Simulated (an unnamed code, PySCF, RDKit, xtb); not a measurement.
# CH4FMgNO: from the formula to a structure

Only the formula CH4FMgNO is given. Aim: find the structure of lowest free energy at 200 K, then its properties.

Plan: many cheap relaxations first (GFN2-xTB), then density-functional screening, relaxation at B3LYP-D3(BJ)/def2-SVP, vibrations and a final energy. The numbers are computed, not measured.

7 further runs of the same task are left out: 7 set aside as unsound or not needed.

## Step 1: Possible bonding patterns

A program enumerates the bonding patterns with one Lewis structure each (two rings at most, one unusual centre or charged pair), with their diastereomers. O–O, O–halogen and N–halogen bonds and N–N–N chains are not drawn. That gives 62 candidates.

c032 NO[C@H](F)[MgH]; c040 O[N@@H+]1[CH2][Mg-]1[F]; c112 O/C(F)=[NH+]\[MgH2-]; c130 O[C@@H]1[NH2+][Mg-]1[F]; c148 [CH3][Mg-]([F])[NH+]=O; c152 [NH2][Mg][C@H](O)F; c161 [OH][MgH-]/[NH+]=C\F; c162 O/C=[NH+]/[MgH-][F]; c171 O[C@]1(F)[NH2+][MgH-]1; c179 [NH3+][Mg-]([F])[CH]=O; c185 [OH][Mg][NH]CF; c202 C[N](O)[Mg][F]; c203 [NH2][Mg][O]CF; c209 [OH][MgH-]/[NH+]=C/F; c216 O/C=[NH+]\[MgH-][F]; c219 ON[CH2][Mg][F]; c222 O=C[NH2+][MgH-][F]; c233 O/[N+]([MgH2-])=C/F; c263 F[C@@H]1[NH2+][MgH-][O]1; c265 NO[CH2][Mg][F]; c268 [O-][NH2+][Mg][CH2]F; c290 O[C@H](F)[NH][MgH]; c312 C=[NH+][Mg-]([OH])[F]; c313 O=[NH+][MgH-][CH2]F; c316 FCO[NH][MgH]; c341 [O-][N@H+]([MgH])CF; c353 N[C@H](F)[Mg][OH]; c362 NC[O][Mg][F]; c365 C=[N+](O)[MgH-][F]; c381 C[N+](=O)[MgH-][F]; c390 CO[NH][Mg][F]; c397 N[O][Mg][CH2]F; c411 [O-][NH2+][CH2][Mg][F]; c445 [NH3+][MgH-][C](=O)F; c458 F[C@H]1O[N@@H+]1[MgH2-]; c471 CN[O][Mg][F]; c507 OC[NH][Mg][F]; c538 O/[N+]([MgH2-])=C\F; c569 F[C@@H]1O[NH2+][MgH-]1; c572 N[C@H](O)[Mg][F]; and 22 more.

Candidates are built by distance geometry, with a force field where one applies, in up to four conformers (letters a to d). 9 starts with atoms placed at random are added, to find patterns that the rules miss.

## Step 2: First filter: tight binding

All 96 starts are relaxed the same way. One of them, c624a (enumerated, embedded by distance geometry and UFF), in full:

Contents of start.xyz:

```xyz
9
c624a
C     -1.870408     0.730749    -0.598170
F     -3.932166    -0.232346     3.575486
Mg    -2.633667    -0.353635     2.088845
N     -2.759127     0.999875     0.488572
O     -1.538188     1.632733     0.399020
H     -1.416189    -1.615369     2.074120
H     -3.510075     1.725194     0.280162
H     -1.328169    -0.193724    -0.461368
H     -2.119767     1.197972    -1.555827
```

Started as:

```bash
$ xtb start.xyz --gfn 2 --opt
```

Standard output, cut to the lines that bear on the results:

```text
* xtb version 6.7.1
[...]
          :  # basis functions                  30          :
[...]
          :  # electrons                        28          :
[...]
          :  Hamiltonian                  GFN2-xTB          :
[...]
          :  net charge                          0          :
          :  unpaired electrons                  0          :
[...]
   *** convergence criteria satisfied after 14 iterations ***
[...]
   *** GEOMETRY OPTIMIZATION CONVERGED AFTER 20 ITERATIONS ***
[...]
   *** convergence criteria satisfied after 3 iterations ***
[...]
         ::                     SUMMARY                     ::
         :::::::::::::::::::::::::::::::::::::::::::::::::::::
         :: total energy             -16.470387214124 Eh    ::
         :: gradient norm              0.000646419009 Eh/a0 ::
         :: HOMO-LUMO gap              5.349203210846 eV    ::
         ::.................................................::
         :: SCC energy               -16.565168017580 Eh    ::
         :: -> isotropic ES            0.116520954772 Eh    ::
         :: -> anisotropic ES          0.010128444832 Eh    ::
         :: -> anisotropic XC          0.007019941373 Eh    ::
         :: -> dispersion             -0.004198626590 Eh    ::
         :: repulsion energy           0.094780803456 Eh    ::
         :: add. restraining           0.000000000000 Eh    ::
         :: total charge               0.000000000000 e     ::
         :::::::::::::::::::::::::::::::::::::::::::::::::::::
[...]
        14        2.0000           -0.3815668             -10.3830 (HOMO)
        15                         -0.1849872              -5.0338 (LUMO)
[...]
          | TOTAL ENERGY              -16.470387214124 Eh   |
          | GRADIENT NORM               0.000646419009 Eh/α |
          | HOMO-LUMO GAP               5.349203210846 eV   |
           -------------------------------------------------
[...]
```

## Step 3: The minima found

96 of the 96 relaxations converged; 22 ended on a minimum already found. 74 distinct structures remain, the lowest 22 here:

| label | start | SMILES after | spin | energy (kcal/mol) | note |
| --- | --- | --- | --- | --- | --- |
| c222a | drawn | [NH2][CH][O][MgH][F] ‡ | singlet | 0.0 | bonds changed |
| c216b | drawn | [OH][CH][NH][MgH][F] ‡ | singlet | 10.8 |  |
| c161a | drawn and random | [F][MgH]1[NH][CH][OH]1 ‡ | singlet | 16.0 | bonds changed |
| c841a | drawn | [F][Mg]1[NH2][CH2][O]1 ‡ | singlet | 20.0 |  |
| c216a | drawn | [F][MgH]1[H][O][CH][NH]1 ‡ | singlet | 20.6 | bonds changed |
| c162a | drawn | [OH][CH][NH][MgH][F] ‡ | singlet | 21.8 |  |
| c290a | drawn | [OH][CH][NH][MgH][F] ‡ | singlet | 22.1 | bonds changed |
| c507b | drawn | [F][Mg]1[NH][CH2][OH]1 ‡ | singlet | 28.9 | bonds changed |
| c362b | drawn | [NH2][CH2][O][Mg][F] ‡ | singlet | 29.6 |  |
| c622 | random | [CH][N][MgH]1([F])[H][OH]1 ‡ | singlet | 38.7 |  |
| c185a | drawn | [CH2][NH][Mg]([OH])[F] ‡ | singlet | 39.4 | bonds changed |
| c874a | drawn | [NH2][C]1[OH][MgH]1[F] ‡ | singlet | 39.4 | bonds changed |
| c312a | drawn | [CH2][NH][Mg]([OH])[F] ‡ | singlet | 39.7 |  |
| c171a | drawn | [NH2][C]([OH])[MgH][F] ‡ | singlet | 40.8 | bonds changed |
| c744 | random | [NH2][C]([OH])[MgH][F] ‡ | singlet | 43.4 |  |
| c127 | random | [NH2][CH]1[OH][Mg]1[F] ‡ | singlet | 46.3 |  |
| c687a | drawn | [NH2][C]1([F])[O][MgH2]1 ‡ | singlet | 46.6 | bonds changed |
| c507a | drawn | OC[NH][Mg][F] | singlet | 47.4 |  |
| c572a | drawn | N[C@H](O)[Mg][F] | singlet | 48.2 |  |
| c130b | drawn | [NH2][CH]1[OH][Mg]1[F] ‡ | singlet | 48.2 | bonds changed |
| c130a | drawn | N[C@H](O)[Mg][F] | singlet | 50.2 | bonds changed |
| c589b | drawn | [CH2][N]1[OH][MgH]1[F] ‡ | singlet | 50.2 | bonds changed |

‡ marks the bonded skeleton alone, with all bonds drawn single: no Lewis structure was assigned that passes a check against the bond lengths.

## Step 4: Single points on the low minima

A choice of the minima (the low ones first, few conformers of a pattern, up to a cap) and the lowest that fell apart get a single point at r2SCAN-D4/def2-SVP on the tight-binding geometry, and one at HF/STO-3G for comparison. The lowest singlets are also tried as triplets at the same geometry (label ending in t). The first, c222a:

Contents of input.yaml:

```yaml
crystal:
  periodic: [false, false, false]
  atoms:
    - symbol: C
      position_ang: [-1.988358, -1.676679, 0.629391]
    - symbol: F
      position_ang: [-2.027025, 0.945911, -1.213820]
    - symbol: Mg
      position_ang: [-2.242255, 1.219024, 0.506193]
    - symbol: "N"
      position_ang: [-1.844269, -1.719824, -0.677659]
    - symbol: O
      position_ang: [-2.143267, -0.649344, 1.270838]
    - symbol: H
      position_ang: [-1.961463, -2.652812, 1.148175]
    - symbol: H
      position_ang: [-1.870573, -0.818702, -1.162561]
    - symbol: H
      position_ang: [-1.720626, -2.574669, -1.191995]
    - symbol: H
      position_ang: [-2.469525, 2.523644, 1.289326]
basis:
  gaussian: {orbitals: def2-SVP}
hamiltonian: {xc: {name: r2SCAN}, dispersion: d4}
scf: {lower_state_search: "off"}
```

Started as:

```bash
$ dft run input.yaml --threads 2 --pin off --max-ram 4350MiB --events-out events.jsonl --progress --plain --runs-dir runs
```

Standard output, cut to the lines that bear on the results:

```text
Warning: RAYON_NUM_THREADS=2 ignored (pool sized by the plan → 2); use --threads N
Functional definition: r2SCAN
  name "r2SCAN"
[...]
1032 factors; their error is unknown
[...]
mean field -12791.36421447 eV, -470.0739645838 hartree, gradient 5.2e-6 eV, S^2 0.000000; 0 other end points of the search recorded, 0 dependent functions left out
reference -12791.36423184 eV, -470.0739652221 hartree; 23, 23 occupied and 71, 71 virtual orbitals, 1032 factors
Total energy: -12791.40210970 eV, -470.0753572078 hartree
Checks for a lower state left out: stability, starts, cluster_reference, orbital_swaps, neighbouring_geometries, increment
```

Wall time 2 s (2 threads of Arm Neoverse V1, shared host).

Relative energies in kcal/mol, each column from its lowest structure that stays in one piece:

```
 label                        SMILES     spin  GFN2-xTB  HF/STO-3G  r2SCAN-D4/def2-SVP
 c841a      [F][Mg]1[NH2][CH2][O]1 ‡  singlet      20.0        0.0                 0.0
 c222a        [NH2][CH][O][MgH][F] ‡  singlet       0.0       47.4                 2.9
 c312a      [CH2][NH][Mg]([OH])[F] ‡  singlet      39.7       49.4                 4.2
 c185a      [CH2][NH][Mg]([OH])[F] ‡  singlet      39.4       53.0                 5.2
 c216b        [OH][CH][NH][MgH][F] ‡  singlet      10.8       45.7                12.3
 c507b      [F][Mg]1[NH][CH2][OH]1 ‡  singlet      28.9       18.1                20.7
 c362b        [NH2][CH2][O][Mg][F] ‡  singlet      29.6       37.3                21.7
 c290a        [OH][CH][NH][MgH][F] ‡  singlet      22.1       70.4                28.2
 c162a        [OH][CH][NH][MgH][F] ‡  singlet      21.8       71.7                29.8
 c216a    [F][MgH]1[H][O][CH][NH]1 ‡  singlet      20.6       77.4                35.3
 c161a      [F][MgH]1[NH][CH][OH]1 ‡  singlet      16.0       83.3                39.3
  c622  [CH][N][MgH]1([F])[H][OH]1 ‡  singlet      38.7       96.0                49.7
 c874a      [NH2][C]1[OH][MgH]1[F] ‡  singlet      39.4      109.6                73.0
c312at      [CH2][NH][Mg]([OH])[F] ‡  triplet         –          –               108.4
c841at      [F][Mg]1[NH2][CH2][O]1 ‡  triplet         –          –               122.6
c222at        [NH2][CH][O][MgH][F] ‡  triplet         –          –               127.1
```

‡ marks the bonded skeleton alone, with all bonds drawn single: no Lewis structure was assigned that passes a check against the bond lengths.

## Step 5: Patterns that tight binding lost

Some ordinary bonding patterns rearranged or fell apart under GFN2-xTB. Their starts are relaxed at r2SCAN-D4/def2-SVP instead (label ending in r). The first, c152ar:

Contents of input.yaml:

```yaml
crystal:
  periodic: [false, false, false]
  atoms:
    - symbol: C
      position_ang: [-2.894543, -1.392099, -0.750335]
    - symbol: F
      position_ang: [-2.640345, -1.110216, -2.099297]
    - symbol: Mg
      position_ang: [-1.861479, 0.044813, 0.473292]
    - symbol: "N"
      position_ang: [-0.812913, 1.486999, 1.578496]
    - symbol: O
      position_ang: [-2.390103, -2.673861, -0.453957]
    - symbol: H
      position_ang: [-0.017598, 1.801359, 1.003755]
    - symbol: H
      position_ang: [-0.443433, 0.979744, 2.431286]
    - symbol: H
      position_ang: [-3.986749, -1.313644, -0.516167]
    - symbol: H
      position_ang: [-2.938331, -3.313362, -0.964417]
basis:
  gaussian: {orbitals: def2-SVP}
hamiltonian: {xc: {name: r2SCAN}, dispersion: d4}
scf: {lower_state_search: off}
relax: {f_tol: 0.01}
```

Started as:

```bash
$ dft run input.yaml --threads 2 --pin off --max-ram 4350MiB --events-out events.jsonl --progress --plain --runs-dir runs
```

Standard output, cut to the lines that bear on the results:

```text
Warning: RAYON_NUM_THREADS=2 ignored (pool sized by the plan → 2); use --threads N
[...]
[... 2 set-up lines as earlier in the session ...]
[...]
1032 factors; their error is unknown
[...]
mean field -12787.75577408 eV, -469.9413568452 hartree, gradient 3.3e-6 eV, S^2 0.000000; 0 other end points of the search recorded, 0 dependent functions left out
[...]
reference -12787.75579023 eV, -469.9413574388 hartree; 23, 23 occupied and 71, 71 virtual orbitals, 1032 factors
[...]
Atom 5 at    -0.075501     1.919191     0.989296 Å, force     0.000152    -0.000039    -0.000482 eV/Å
Atom 6 at    -0.634011     1.167873     2.321151 Å, force    -0.000226    -0.000236    -0.002432 eV/Å
Atom 7 at    -4.019069    -1.449312    -0.715242 Å, force     0.000407     0.000416    -0.000432 eV/Å
Atom 8 at    -3.105660    -3.306650    -1.165889 Å, force     0.000649     0.000378     0.001345 eV/Å
Dipole moment:    -0.425587    -0.463759    -0.057751 e Å
Checks for a lower state left out: stability, starts, cluster_reference, orbital_swaps, neighbouring_geometries, increment
```

Run time: 69 s. Hardware: 2 threads of Arm Neoverse V1, shared host.

Energies at r2SCAN-D4/def2-SVP after that relaxation, from the lowest structure of the screen (which was not relaxed at this level):

| label | SMILES | spin | energy (kcal/mol) |
| --- | --- | --- | --- |
| c152ar | [NH2][Mg]([F])[CH][OH] ‡ | singlet | 64.8 |

‡ marks the bonded skeleton alone, with all bonds drawn single: no Lewis structure was assigned that passes a check against the bond lengths.

## Step 6: Refinement at B3LYP-D3(BJ)/def2-SVP

5 candidates are relaxed at B3LYP-D3(BJ)/def2-SVP (chosen among the lowest in one piece). The first, c841a:

Contents of input.yaml:

```yaml
crystal:
  periodic: [false, false, false]
  atoms:
    - {symbol: C, position_ang: [-2.050063, -0.338494, -0.818459]}
    - {symbol: F, position_ang: [-3.867872, -0.996793, 2.692840]}
    - {symbol: Mg, position_ang: [-2.917953, -0.750081, 1.306887]}
    - {symbol: "N", position_ang: [-1.149891, -0.861445, 0.239485]}
    - {symbol: O, position_ang: [-3.280535, -0.115146, -0.314012]}
    - {symbol: H, position_ang: [-0.696744, -1.729088, -0.037157]}
    - {symbol: H, position_ang: [-0.419157, -0.192597, 0.468370]}
    - {symbol: H, position_ang: [-2.096457, -1.086007, -1.628931]}
    - {symbol: H, position_ang: [-1.626871, 0.603759, -1.208635]}
basis:
  gaussian: {orbitals: def2-SVP}
hamiltonian: {xc: {name: B3LYP}, dispersion: d3bj}
scf: {lower_state_search: "off"}
relax: {f_tol: 0.003}
```

Started as:

```bash
$ dft run input.yaml --threads 2 --pin off --max-ram 4350MiB --events-out events.jsonl --progress --plain --runs-dir runs
```

Standard output, cut to the lines that bear on the results:

```text
Warning: RAYON_NUM_THREADS=2 ignored (pool sized by the plan → 2); use --threads N
[...]
Functional definition: B3LYP
  name "B3LYP"
[...]
977 factors; integrals over basis functions are off by at most 2.5e-4 eV
[...]
mean field -12796.43739975 eV, -470.2604007042 hartree, gradient 3.0e-6 eV, S^2 0.000000; 0 other end points of the search recorded, 0 dependent functions left out
[...]
Atom 5 at    -0.807974    -1.758821     0.061789 Å, force    -0.000082     0.000288     0.000251 eV/Å
Atom 6 at    -0.449152    -0.230233     0.515589 Å, force     0.000423     0.000173    -0.000427 eV/Å
Atom 7 at    -1.940887    -1.040448    -1.746139 Å, force    -0.000525     0.000217     0.000533 eV/Å
Atom 8 at    -1.547908     0.635703    -1.248415 Å, force    -0.000283    -0.000057     0.000512 eV/Å
Dipole moment:     0.965981    -0.094032    -0.444833 e Å
Checks for a lower state left out: stability, starts, cluster_reference, orbital_swaps, neighbouring_geometries, increment
```

It took 25 s on 2 threads of Arm Neoverse V1, shared host.

Energy change by step (eV): 0.0000, -0.2823, -0.4340, -0.4508, -0.4571, -0.4580, -0.4583, -0.4587, -0.4587, -0.4588, -0.4588.

After the run. Bond lengths: F2–Mg3 1.768 Å, C1–N4 1.531 Å, Mg3–N4 2.185 Å, C1–O5 1.360 Å, Mg3–O5 1.889 Å, N4–H6 1.022 Å, N4–H7 1.022 Å, C1–H8 1.112 Å, C1–H9 1.112 Å. Some angles: F2–Mg3–N4 133.0°, F2–Mg3–O5 157.6°, N4–Mg3–O5 69.5°, C1–N4–Mg3 83.0°, N4–C1–O5 107.6°, C1–O5–Mg3 99.9°, C1–N4–H6 112.4°, C1–N4–H7 112.4°, Mg3–N4–H6 120.4°, Mg3–N4–H7 120.4°.

## Step 7: After refinement

```csv
label,spin,r2SCAN-D4/def2-SVP (kcal/mol),"B3LYP-D3(BJ)/def2-SVP, relaxed (kcal/mol)",time
c841a,singlet,0.0,0.0,25 s
c312a,singlet,4.2,2.3,26 s
c185a,singlet,5.2,3.0,27 s
c222a,singlet,2.9,4.0,20 s
c216b,singlet,12.3,11.9,25 s
```

c841a: Bond lengths: F2–Mg3 1.768 Å, C1–N4 1.531 Å, Mg3–N4 2.185 Å, C1–O5 1.360 Å, Mg3–O5 1.889 Å, N4–H6 1.022 Å, N4–H7 1.022 Å, C1–H8 1.112 Å, C1–H9 1.112 Å. Some angles: F2–Mg3–N4 133.0°, F2–Mg3–O5 157.6°, N4–Mg3–O5 69.5°, C1–N4–Mg3 83.0°, N4–C1–O5 107.6°, C1–O5–Mg3 99.9°, C1–N4–H6 112.4°, C1–N4–H7 112.4°, Mg3–N4–H6 120.4°, Mg3–N4–H7 120.4°.

c312a: Bond lengths: F2–Mg3 1.778 Å, C1–N4 1.275 Å, Mg3–N4 2.137 Å, Mg3–O5 1.830 Å, C1–H6 1.102 Å, C1–H7 1.101 Å, N4–H8 1.024 Å, O5–H9 0.959 Å. Angles: F2–Mg3–N4 111.7°, F2–Mg3–O5 153.5°, N4–Mg3–O5 94.8°, C1–N4–Mg3 117.4°, C1–N4–H8 115.0°, Mg3–N4–H8 127.7°, N4–C1–H6 122.7°, N4–C1–H7 116.9°, Mg3–O5–H9 135.8°, H6–C1–H7 120.4°.

c185a: Bond lengths: F2–Mg3 1.794 Å, C1–N4 1.274 Å, Mg3–N4 2.136 Å, Mg3–O5 1.808 Å, O5–H6 0.958 Å, N4–H7 1.024 Å, C1–H8 1.100 Å, C1–H9 1.101 Å. Angles: F2–Mg3–N4 96.0°, F2–Mg3–O5 155.1°, N4–Mg3–O5 108.9°, C1–N4–Mg3 118.5°, C1–N4–H7 115.1°, Mg3–N4–H7 126.4°, N4–C1–H8 117.5°, N4–C1–H9 123.0°, Mg3–O5–H6 138.7°, H8–C1–H9 119.6°.

c222a: Bond lengths: F2–Mg3 1.839 Å, C1–N4 1.321 Å, C1–O5 1.250 Å, Mg3–O5 2.034 Å, C1–H6 1.108 Å, N4–H7 1.054 Å, N4–H8 1.013 Å, Mg3–H9 1.697 Å. Angles: F2–Mg3–O5 95.2°, N4–C1–O5 124.3°, C1–O5–Mg3 127.2°, F2–Mg3–H9 139.9°, O5–Mg3–H9 124.8°, C1–N4–H7 116.2°, C1–N4–H8 120.3°, N4–C1–H6 116.6°, O5–C1–H6 119.1°, H7–N4–H8 123.4°.

## Step 8: Harmonic analysis of the finalists

The lowest few in one piece go on as finalists (c216b drops out). Harmonic vibrations at B3LYP-D3(BJ)/def2-SVP test each finalist and give the zero-point energy and the thermal terms. The first, c841a:

Contents of input.yaml:

```yaml
crystal:
  periodic: [false, false, false]
  atoms:
    - {symbol: C, position_ang: [-2.037859, -0.305788, -0.917295]}
    - {symbol: F, position_ang: [-3.641513, -1.079913, 2.957745]}
    - {symbol: Mg, position_ang: [-3.139315, -0.706415, 1.303931]}
    - {symbol: "N", position_ang: [-1.223937, -0.846501, 0.260869]}
    - {symbol: O, position_ang: [-3.316998, -0.133475, -0.487687]}
    - {symbol: H, position_ang: [-0.807974, -1.758821, 0.061789]}
    - {symbol: H, position_ang: [-0.449152, -0.230233, 0.515589]}
    - {symbol: H, position_ang: [-1.940887, -1.040448, -1.746139]}
    - {symbol: H, position_ang: [-1.547908, 0.635703, -1.248415]}
basis:
  gaussian:
    orbitals: def2-SVP
hamiltonian:
  xc: {name: B3LYP}
  dispersion: d3bj
scf:
  lower_state_search: "off"
phonons: {}
```

Started as:

```bash
$ dft run input.yaml --threads 2 --pin off --max-ram 4350MiB --events-out events.jsonl --progress --plain --runs-dir runs
```

Standard output, cut to the lines that bear on the results:

```text
Warning: RAYON_NUM_THREADS=2 ignored (pool sized by the plan → 2); use --threads N
[... 2 set-up lines as earlier in the session ...]
[...]
975 factors; integrals over basis functions are off by at most 3.0e-4 eV
[...]
mean field -12796.90394309 eV, -470.2775458554 hartree, gradient 4.8e-6 eV, S^2 0.000000; 0 other end points of the search recorded, 0 dependent functions left out
[...]
Atom 7 at    -1.940887    -1.040448    -1.746139 Å, force    -0.000480     0.000196     0.000541 eV/Å
Atom 8 at    -1.547908     0.635703    -1.248415 Å, force    -0.000231    -0.000066     0.000524 eV/Å
Dipole moment:     0.965981    -0.094032    -0.444832 e Å
Vibrations: 96.18 133.23 159.15 313.37 468.17 491.43 667.49 814.24 857.09 910.36 955.74 1191.73 1223.79 1271.29 1391.65 1509.07 1598.07 2935.42 2965.57 3484.28 3559.14 cm⁻¹, zero-point energy 1.673567 eV
Checks for a lower state left out: stability, starts, cluster_reference, orbital_swaps, neighbouring_geometries, increment
```

Run time: 80 s. Hardware: 2 threads of Arm Neoverse V1, shared host.

## Step 9: Zero-point energy and free-energy terms

At 200 K and 1 atm, ideal gas, rigid rotor and harmonic oscillator:

| label | SMILES | spin | point group | lowest mode (cm⁻¹) | zero-point (kcal/mol) | G − E (kcal/mol) |
| --- | --- | --- | --- | --- | --- | --- |
| c841a | [F][Mg]1[NH2][CH2][O]1 ‡ | singlet | Cs | 96 | 38.6 | 27.0 |
| c312a | [CH2][NH][Mg]([OH])[F] ‡ | singlet | Cs | 97 | 36.5 | 24.5 |
| c185a | [CH2][NH][Mg]([OH])[F] ‡ | singlet | Cs | 100 | 36.3 | 24.3 |
| c222a | [NH2][CH][O][MgH][F] ‡ | singlet | Cs | 110 | 35.2 | 23.7 |

‡ marks the bonded skeleton alone, with all bonds drawn single: no Lewis structure was assigned that passes a check against the bond lengths.

## Step 10: Energies at the top level

Each finalist gets a single point at CCSD(T)/def2-SVP + MP2/def2-TZVPP - MP2/def2-SVP.

c841a, CCSD(T)/def2-SVP:

Edit input.yaml of step 8 so:

```diff
@@ -6,3 +6,3 @@
     - {symbol: Mg, position_ang: [-3.139315, -0.706415, 1.303931]}
-    - {symbol: "N", position_ang: [-1.223937, -0.846501, 0.260869]}
+    - {symbol: N, position_ang: [-1.223937, -0.846501, 0.260869]}
     - {symbol: O, position_ang: [-3.316998, -0.133475, -0.487687]}
@@ -15,7 +15,6 @@
     orbitals: def2-SVP
-hamiltonian:
-  xc: {name: B3LYP}
-  dispersion: d3bj
-scf:
-  lower_state_search: "off"
-phonons: {}
+correlation:
+  method: ccsd_t
+  frozen_orbitals: {Mg: 1, "N": 1, O: 1, H: 0, F: 1, C: 1}
+magnetization:
+  spin_polarized: false
```

Started as:

```bash
$ dft run input.yaml --threads 2 --pin off --max-ram 4350MiB --events-out events.jsonl --progress --plain --runs-dir runs
```

Standard output, cut to the lines that bear on the results:

```text
Warning: RAYON_NUM_THREADS=2 ignored (pool sized by the plan → 2); use --threads N
Functional definition: HF
  name "HF"
[...]
907 factors; integrals over basis functions are off by at most 1.0e-3 eV
[...]
mean field -12745.66657325 eV, -468.3946072440 hartree, gradient 1.9e-6 eV, S^2 0.000000; 0 other end points of the search recorded, 0 dependent functions left out
5 core orbitals not correlated: weight in the atoms' cores, before any rotation towards them, 1.000 or more for the frozen orbitals, at most 0.000 for the correlated occupied ones
reference -12745.66657325 eV, -468.3946072440 hartree; 18, 18 occupied and 71, 71 virtual orbitals, 907 factors
second order -19.77967217 eV of doubles, -0.00000000 eV of singles
cycle   1  -19.89715872 eV  change   -1.2e-1 eV  update   1.1e-1
[...]
cycle   9  -20.48403136 eV  change   -2.3e-6 eV  update   3.3e-5
perturbative correction -0.46993366 eV, -0.0172697436 hartree
Total energy: -12766.62053828 eV, -469.1646512556 hartree
```

Wall time 11 s (2 threads of Arm Neoverse V1, shared host).

(Part 1 of 2 ends here.)
